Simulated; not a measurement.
# MnSn2: the cost of one run

Computed with an electronic-structure code (DFT PBE, scalar-relativistic, plane waves, PAW, unless a step's input says otherwise).

1 further run of the same task is left out (it didn't finish).

## 1. The system as given

It takes space group I4/mcm (No. 140, tetragonal). The conventional cell has a = 6.644 Å, b = 6.644 Å, c = 5.413 Å, α = 90.00°, β = 90.00°, γ = 90.00°. Mn (site symmetry 422) is surrounded by 2 Mn at 2.71 Å and 8 Sn at 2.83 Å. Around Sn (site symmetry m2m) lie 4 Mn at 2.83 Å and 3 Sn at 3.10 to 3.14 Å.

Coordinates:

```cif
data_structure
_symmetry_space_group_name_H-M 'P 1'
_symmetry_Int_Tables_number 1
_cell_length_a 5.4220
_cell_length_b 5.4220
_cell_length_c 5.4220
_cell_angle_alpha 104.427
_cell_angle_beta 104.427
_cell_angle_gamma 120.112
_cell_volume 119.48
loop_
_atom_site_label
_atom_site_type_symbol
_atom_site_fract_x
_atom_site_fract_y
_atom_site_fract_z
_atom_site_occupancy
Mn1 Mn 0.75000 0.75000 0.00000 1
Mn2 Mn 0.25000 0.25000 0.00000 1
Sn1 Sn 0.16497 0.66497 0.82994 1
Sn2 Sn 0.66497 0.83503 0.50000 1
Sn3 Sn 0.83503 0.33503 0.17006 1
Sn4 Sn 0.33503 0.16497 0.50000 1
```

This cell was relaxed beforehand with the same method: volume 19.91 Å³/atom, gap on the mesh none (metal), site moments up to 2.5 μB.

## 2. Back to the database's cell

input.yaml

```yaml
crystal:
  lattice:
    - [-3.323, 3.323, 2.7125]
    - [3.323, -3.323, 2.7125]
    - [3.323, 3.323, -2.7125]
  atoms:
    - { symbol: Mn, position: [0.75, 0.75, 0.0], spin: 2.73 }
    - { symbol: Mn, position: [0.25, 0.25, 0.0], spin: 2.73 }
    - { symbol: Sn, position: [0.159, 0.659, 0.818] }
    - { symbol: Sn, position: [0.659, 0.841, 0.5] }
    - { symbol: Sn, position: [0.841, 0.341, 0.182] }
    - { symbol: Sn, position: [0.341, 0.159, 0.5] }
basis:
  ecutwfc: 420
kpoints:
  mp_grid: { grid: [8, 8, 8] }
hamiltonian:
  xc: pbe
scf:
  occupations: { method: gaussian, width: 0.1 }
output:
  forces: true
  stress: true
  eigenvalues: true
  populations: true
magnetization:
  spin_polarized: true
```

The run is started by

```sh
> dft run input.yaml --threads 1 --pin off --max-ram 2560MiB --backend cpu --events-out ev --progress --plain --runs-dir out
```

Q: Estimate wall time and peak memory on 1 thread of Intel Xeon Platinum 8259CL at 2.50GHz (Skylake/Cascade Lake), shared host.

About 70 s, with a peak of 0.83 GiB.
